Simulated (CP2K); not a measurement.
**Si2H3SF3 ((F)3Si-S-SiH3): MNDO**

Aim: the energy difference between two shapes of Si2H3SF3 ((F)3Si-S-SiH3) at MNDO, from 2 runs. 

Program for the calculation: CP2K 2026.2.

3 further runs of the same task are left out: 2 that didn't finish, 1 set aside as unsound or not needed.

## (1) The structure to begin with

Si2H3SF3 has 9 atoms, charge 0, and is taken as a singlet. The shape is that of a GFN2-xTB optimisation.

Bond lengths: Si1–F2 1.586 Å, Si1–F3 1.586 Å, Si1–F4 1.577 Å, Si1–S5 2.086 Å, S5–Si6 2.180 Å, Si6–H7 1.458 Å, Si6–H8 1.452 Å, Si6–H9 1.456 Å. Some angles: F2–Si1–F3 102.7°, F2–Si1–F4 105.8°, F2–Si1–S5 114.4°, F3–Si1–F4 105.9°, F3–Si1–S5 114.6°, F4–Si1–S5 112.5°, Si1–S5–Si6 100.5°, S5–Si6–H7 107.7°, S5–Si6–H8 100.8°, S5–Si6–H9 107.6°.

## (2) The energy at MNDO

calc.inp

```
&GLOBAL
    PROJECT_NAME calc
    RUN_TYPE ENERGY
    PRINT_LEVEL MEDIUM
&END GLOBAL
&FORCE_EVAL
    METHOD QUICKSTEP
    &DFT
        CHARGE 0
        MULTIPLICITY 1
        &QS
            METHOD MNDO
            EPS_DEFAULT 1.0E-10
            &SE
                &COULOMB
                    CUTOFF [angstrom] 50
                    RC_RANGE [angstrom] 0
                &END COULOMB
                &EXCHANGE
                    CUTOFF [angstrom] 50
                    RC_RANGE [angstrom] 0
                &END EXCHANGE
            &END SE
        &END QS
        &POISSON
            PERIODIC NONE
            POISSON_SOLVER ANALYTIC
        &END POISSON
        &SCF
            SCF_GUESS ATOMIC
            EPS_SCF 1.0E-07
            MAX_SCF 80
            ADDED_MOS 2
            &DIAGONALIZATION
                ALGORITHM STANDARD
            &END DIAGONALIZATION
            &MIXING
                METHOD DIRECT_P_MIXING
                ALPHA 0.4
            &END MIXING
        &END SCF
        &PRINT
            &MOMENTS
                PERIODIC F
                REFERENCE COM
                MAX_MOMENT 1
            &END MOMENTS
            &MO ON
                ENERGIES T
                OCCUPATION_NUMBERS T
                NDIGITS 6
                &EACH
                    QS_SCF 0
                &END EACH
                ADD_LAST NUMERIC
            &END MO
            &HIRSHFELD OFF
            &END HIRSHFELD
        &END PRINT
    &END DFT
    &SUBSYS
        &CELL
            ABC [angstrom] 14.6 14.2 13.4
            PERIODIC NONE
        &END CELL
        &COORD
            Si     0.993670    -1.073660     0.594400
            F      0.951780    -0.181390     1.905220
            F      2.245150    -0.489770    -0.185460
            F      1.417290    -2.516130     1.071520
            S     -0.782920    -1.085540    -0.498760
            Si    -1.145370     1.056050    -0.688020
            H     -0.003400     1.639870    -1.380880
            H     -2.366800     1.056430    -1.473110
            H     -1.309390     1.594130     0.655090
        &END COORD
        &TOPOLOGY
            &CENTER_COORDINATES
            &END CENTER_COORDINATES
        &END TOPOLOGY
    &END SUBSYS
&END FORCE_EVAL
```

Command:

```console
$ OMP_NUM_THREADS=1 cp2k.psmp -i calc.inp -o calc.out
```

The log of the run:

```text
CP2K| version string:                                       CP2K version 2026.2
[...]
 GLOBAL| Method name                                                        CP2K
[...]
 GLOBAL| Run type                                                         ENERGY
[...]
                             - Atoms:                                          9
[...]
                             - Spherical basis functions:                     27
[...]
 Number of electrons:                                                         38
[...]
     1 P_Mix/Diag. 0.40E+00    0.0     0.73462725       -64.0936970708 -6.41E+01
[...]
    24 DIIS/Diag.  0.33E-07    0.0     0.00000001       -69.4912208431 -2.84E-14
  *** SCF run converged in    24 steps ***
  Core-core repulsion energy [eV]:                           3078.09672847756156
  Core Hamiltonian energy [eV]:                             -3213.39750919417338
  Two-electron integral energy [eV]:                        -3511.30300861041360
  Electronic energy [eV]:                                   -4969.04901349937973
  Total energy [eV]:                                        -1890.95228502181885
  Atomic reference energy [eV]:                              1878.97676379834320
  Heat of formation [kcal/mol]:                              -276.16210186615484
[...]
 SE_DIPOLE| Moment [Debye]          1.66790931      -3.51244826       0.95589478
 SE_DIPOLE| Derivative [a.u.]       0.00000000       0.00000000       0.00000000
 ENERGY| Total FORCE_EVAL ( QS ) energy [hartree]            -69.491220843081592
[...]
```

It took 0.45 s on 1 thread of Arm Neoverse N1, shared host; peak memory 0.13 GiB.

## (3) The distorted shape at the same level

gas.inp

```
&GLOBAL
  PROJECT_NAME gas
  RUN_TYPE ENERGY
  PRINT_LEVEL MEDIUM
&END GLOBAL

&FORCE_EVAL
  METHOD QUICKSTEP
  &DFT
    # Quickstep
    &QS
      METHOD MNDO
      EPS_DEFAULT 1.0E-10
      &SE
        &COULOMB
          CUTOFF [angstrom] 50
          RC_RANGE [angstrom] 0
        &END COULOMB
        &EXCHANGE
          CUTOFF [angstrom] 50
          RC_RANGE [angstrom] 0
        &END EXCHANGE
      &END SE
    &END QS
    # isolated system
    &POISSON
      PERIODIC NONE
      POISSON_SOLVER ANALYTIC
    &END POISSON
    &SCF
      SCF_GUESS ATOMIC
      EPS_SCF 1.0E-07
      MAX_SCF 80
      ADDED_MOS 2
      &DIAGONALIZATION
        ALGORITHM STANDARD
      &END DIAGONALIZATION
      &MIXING
        METHOD DIRECT_P_MIXING
        ALPHA 0.4
      &END MIXING
    &END SCF
    &PRINT
      &MOMENTS
        PERIODIC F
        REFERENCE COM
        MAX_MOMENT 1
      &END MOMENTS
      &MO ON
        ENERGIES T
        OCCUPATION_NUMBERS T
        NDIGITS 6
        &EACH
          QS_SCF 0
        &END EACH
        ADD_LAST NUMERIC
      &END MO
      &HIRSHFELD OFF
      &END HIRSHFELD
    &END PRINT
  &END DFT
  &SUBSYS
    &CELL
      ABC 14.5 14.3 13.4
      PERIODIC NONE
    &END CELL
    &COORD
      Si     1.042427    -1.171114     0.597927
      F      0.867568    -0.160689     1.991615
      F      2.168538    -0.543518    -0.188756
      F      1.444034    -2.612481     1.185695
      S     -0.755464    -1.136243    -0.436830
      Si    -1.101497     1.054556    -0.768805
      H      0.103716     1.657094    -1.332353
      H     -2.294290     0.951869    -1.376952
      H     -1.273249     1.514738     0.573827
    &END COORD
    &TOPOLOGY
      &CENTER_COORDINATES
      &END CENTER_COORDINATES
    &END TOPOLOGY
  &END SUBSYS
&END FORCE_EVAL
```

Command:

```console
$ OMP_NUM_THREADS=1 cp2k.psmp -i gas.inp -o gas.out
```

The log of the run:

```text
CP2K| version string:                                       CP2K version 2026.2
[...]
 GLOBAL| Method name                                                        CP2K
[...]
 GLOBAL| Run type                                                         ENERGY
[...]
                             - Atoms:                                          9
[...]
                             - Spherical basis functions:                     27
[...]
 Number of electrons:                                                         38
[...]
     1 P_Mix/Diag. 0.40E+00    0.0     0.75652533       -64.1140247469 -6.41E+01
[...]
    24 DIIS/Diag.  0.45E-07    0.0     0.00000001       -69.4707688068 -2.84E-14
  *** SCF run converged in    24 steps ***
  Core-core repulsion energy [eV]:                           3048.87796440977036
  Core Hamiltonian energy [eV]:                             -3213.33923332769973
  Two-electron integral energy [eV]:                        -3451.86897579017523
  Electronic energy [eV]:                                   -4939.27372122278757
  Total energy [eV]:                                        -1890.39575681301676
  Atomic reference energy [eV]:                              1878.97676379834320
  Heat of formation [kcal/mol]:                              -263.32825547045297
[...]
 SE_DIPOLE| Moment [Debye]          0.69264103      -3.67651620       2.72818216
 SE_DIPOLE| Derivative [a.u.]       0.00000000       0.00000000       0.00000000
 ENERGY| Total FORCE_EVAL ( QS ) energy [hartree]            -69.470768806840596
[...]
```

It took 0.46 s on 1 thread of Arm Neoverse N1, shared host; peak memory 0.14 GiB.

## (4) Results

At MNDO:

| quantity | value |
| --- | --- |
| first shape: total energy | -69.49122 Eh |
| first shape: dipole moment | 4.00 D |
| first shape: HOMO energy | -10.79 eV |
| first shape: LUMO energy | -0.77 eV |
| first shape: HOMO–LUMO gap | 10.02 eV |
| first shape: heat of formation | -276.2 kcal/mol |
| distorted shape: total energy | -69.47077 Eh |
| distorted shape: dipole moment | 4.63 D |
| distorted shape: HOMO energy | -10.46 eV |
| distorted shape: LUMO energy | -0.49 eV |
| distorted shape: HOMO–LUMO gap | 9.98 eV |
| distorted shape: heat of formation | -263.3 kcal/mol |
| energy change with the atoms displaced | 0.557 eV |

What this shows: With the atoms displaced the energy rises by 0.56 eV (12.8 kcal/mol). The first shape isn't relaxed at this level, so the change isn't measured from a minimum.
